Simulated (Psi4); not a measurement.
# HF/aug-pcseg-1 run of CH5BFN (SMILES CB(N)F)

Aim: the vertical ionisation energy of CH5BFN at HF/aug-pcseg-1, from 2 runs. 

Program for the calculation: Psi4 1.11.

## (1) Starting point

CH5BFN has 9 atoms, charge 0, and is taken as a singlet. As SMILES, `CB(N)F`. The shape is that of a PBE0-D4/def2-TZVP optimisation.

Bond lengths: C1–B2 1.566 Å, B2–N3 1.396 Å, B2–F4 1.347 Å, C1–H5 1.094 Å, C1–H6 1.091 Å, C1–H7 1.094 Å, N3–H8 1.006 Å, N3–H9 1.003 Å. Some angles: C1–B2–N3 124.5°, C1–B2–F4 118.6°, N3–B2–F4 116.9°, B2–C1–H5 110.2°, B2–C1–H6 113.8°, B2–C1–H7 110.2°, B2–N3–H8 122.4°, B2–N3–H9 123.0°, H5–C1–H6 108.1°, H5–C1–H7 106.2°.

## (2) A single-point energy at HF/aug-pcseg-1

ch5bfn.inp reads:

```
memory 1600 MB

molecule mol {
  C     -0.428400     0.964700    -0.539000
  B      0.098200    -0.482300    -0.251400
  N      0.546200    -0.928100     0.993800
  F      0.128500    -1.370900    -1.263800
  H      0.176600     1.438400    -1.318100
  H     -0.424000     1.616300     0.336600
  H     -1.450400     0.924300    -0.928000
  H      0.878700    -1.865200     1.143700
  H      0.563100    -0.343500     1.809000
  units angstrom
  symmetry c1
}

set puream true
set scf_type pk

E, wfn = energy('hf/aug-pcseg-1', return_wfn=True)
```

The run is started by

```console
psi4 -i ch5bfn.inp -o ch5bfn.out -n 1
```

ch5bfn.out:

```text
[...]
  Running in c1 symmetry.
[...]
  Nuclear repulsion =  113.110033156829431
[...]
  Multiplicity = 1
[...]
  Nalpha       = 16
  Nbeta        = 16
[...]
    Number of basis functions: 137
[...]
   @RHF iter   1:  -219.23503250498831   -8.97538e-01   4.58754e-03 ADIIS/DIIS
[...]
   @RHF iter   8:  -219.42953681121301   -2.07306e-08   3.50999e-07 DIIS
[...]
    Orbital Energies [Eh]
    ---------------------
    Doubly Occupied:
       1A    -26.251619     2A    -15.542851     3A    -11.191052
       4A     -7.638316     5A     -1.590721     6A     -1.167827
       7A     -0.949465     8A     -0.762329     9A     -0.693969
      10A     -0.687423    11A     -0.654429    12A     -0.621133
      13A     -0.545568    14A     -0.541511    15A     -0.489694
      16A     -0.435355
[...]
  @RHF Final Energy:  -219.42953681121301
   => Energetics <=
    Nuclear Repulsion Energy =            113.1100331568294308
    One-Electron Energy =                -525.5525620201294714
    Two-Electron Energy =                 193.0129920520870144
    Total Energy =                       -219.4295368112130120
[...]
 Multipole Moments:
 ------------------------------------------------------------------------------------
     Multipole            Electronic (a.u.)      Nuclear  (a.u.)        Total (a.u.)
 ------------------------------------------------------------------------------------
 L = 1.  Multiply by 2.5417464519 to convert [e a0] to [Debye]
 Dipole X            :          0.8422267           -0.7199920            0.1222347
 Dipole Y            :         -4.5776283            4.8304583            0.2528300
 Dipole Z            :         -2.4243575            3.2415975            0.8172400
 Magnitude           :                                                    0.8641444
[...]
```

It took 9.9 s on 1 thread of Intel Xeon Platinum 8259CL at 2.50GHz (Skylake/Cascade Lake), shared host; peak memory 0.85 GiB.

## (3) The doublet cation, same level

ch5bfn.inp reads:

```
memory 1600 mb

molecule {
  1 2
  C     -0.428400     0.964700    -0.539000
  B      0.098200    -0.482300    -0.251400
  N      0.546200    -0.928100     0.993800
  F      0.128500    -1.370900    -1.263800
  H      0.176600     1.438400    -1.318100
  H     -0.424000     1.616300     0.336600
  H     -1.450400     0.924300    -0.928000
  H      0.878700    -1.865200     1.143700
  H      0.563100    -0.343500     1.809000
  symmetry c1
}

set {
  basis     aug-pcseg-1
  reference uhf
  puream    true
  scf_type  pk
  maxiter   100
}

energy("hf")
```

The run is started by

```console
psi4 -n 1 ch5bfn.inp ch5bfn.out
```

ch5bfn.out:

```text
[...]
  Running in c1 symmetry.
[...]
  Nuclear repulsion =  113.110033156829431
[...]
  Multiplicity = 2
[...]
  Nalpha       = 16
  Nbeta        = 15
[...]
    Number of basis functions: 137
[...]
   @UHF iter   1:  -218.92966647864165   -5.92172e-01   3.57603e-03 DIIS/ADIIS
[...]
   @UHF iter  10:  -219.07827527203784   -3.19052e-08   3.20899e-07 DIIS
[...]
   @S^2 Observed:                7.579341842E-01
[...]
    Orbital Energies [Eh]
    ---------------------
    Alpha Occupied:
       1A    -26.488056     2A    -15.967257     3A    -11.387593
       4A     -7.918178     5A     -1.822595     6A     -1.592343
       7A     -1.158223     8A     -1.079618     9A     -1.054683
      10A     -0.952532    11A     -0.936254    12A     -0.874417
      13A     -0.863227    14A     -0.735918    15A     -0.733203
      16A     -0.714622
    Alpha Virtual:
      17A     -0.130494    18A     -0.087384    19A     -0.083714
      20A     -0.075038    21A     -0.058103    22A     -0.047256
      23A     -0.043215    24A     -0.041985    25A     -0.034754
[...]
  @UHF Final Energy:  -219.07827527203784
   => Energetics <=
    Nuclear Repulsion Energy =            113.1100331568294308
    One-Electron Energy =                -516.9739659211486469
    Two-Electron Energy =                 184.7856574922813593
    Total Energy =                       -219.0782752720378426
  UHF NO Occupations:
  HONO-2 :   14  A 1.9992867
  HONO-1 :   15  A 1.9973945
  HONO-0 :   16  A 1.0000000
  LUNO+0 :   17  A 0.0026055
  LUNO+1 :   18  A 0.0007133
[...]
 Multipole Moments:
 ------------------------------------------------------------------------------------
     Multipole            Electronic (a.u.)      Nuclear  (a.u.)        Total (a.u.)
 ------------------------------------------------------------------------------------
 L = 1.  Multiply by 2.5417464519 to convert [e a0] to [Debye]
 Dipole X            :          1.3669336           -0.7199920            0.6469416
 Dipole Y            :         -4.9034747            4.8304583           -0.0730164
 Dipole Z            :         -0.7152122            3.2415975            2.5263853
 Magnitude           :                                                    2.6089246
[...]
```

Wall time 11 s (1 thread of Intel Xeon Platinum 8259CL at 2.50GHz (Skylake/Cascade Lake), shared host); peak memory 0.86 GiB.

## (4) What came out

At HF/aug-pcseg-1:

| quantity | value |
| --- | --- |
| singlet CH5BFN: total energy | -219.42954 Eh |
| singlet CH5BFN: dipole moment | 2.20 D |
| singlet CH5BFN: HOMO energy | -11.85 eV |
| singlet CH5BFN: LUMO energy | 0.71 eV |
| singlet CH5BFN: HOMO–LUMO gap | 12.56 eV |
| doublet cation: total energy | -219.07828 Eh |
| doublet cation: HOMO energy (highest over α and β) | -19.40 eV |
| doublet cation: LUMO energy (lowest over α and β) | -7.86 eV |
| doublet cation: ⟨S²⟩ | 0.758 |
| vertical ionisation energy (to the doublet cation) | 9.558 eV |

Removing an electron at fixed nuclei costs 9.56 eV (922 kJ/mol). The negative HOMO energy of the first species, 11.85 eV, lies 2.29 eV above that difference.
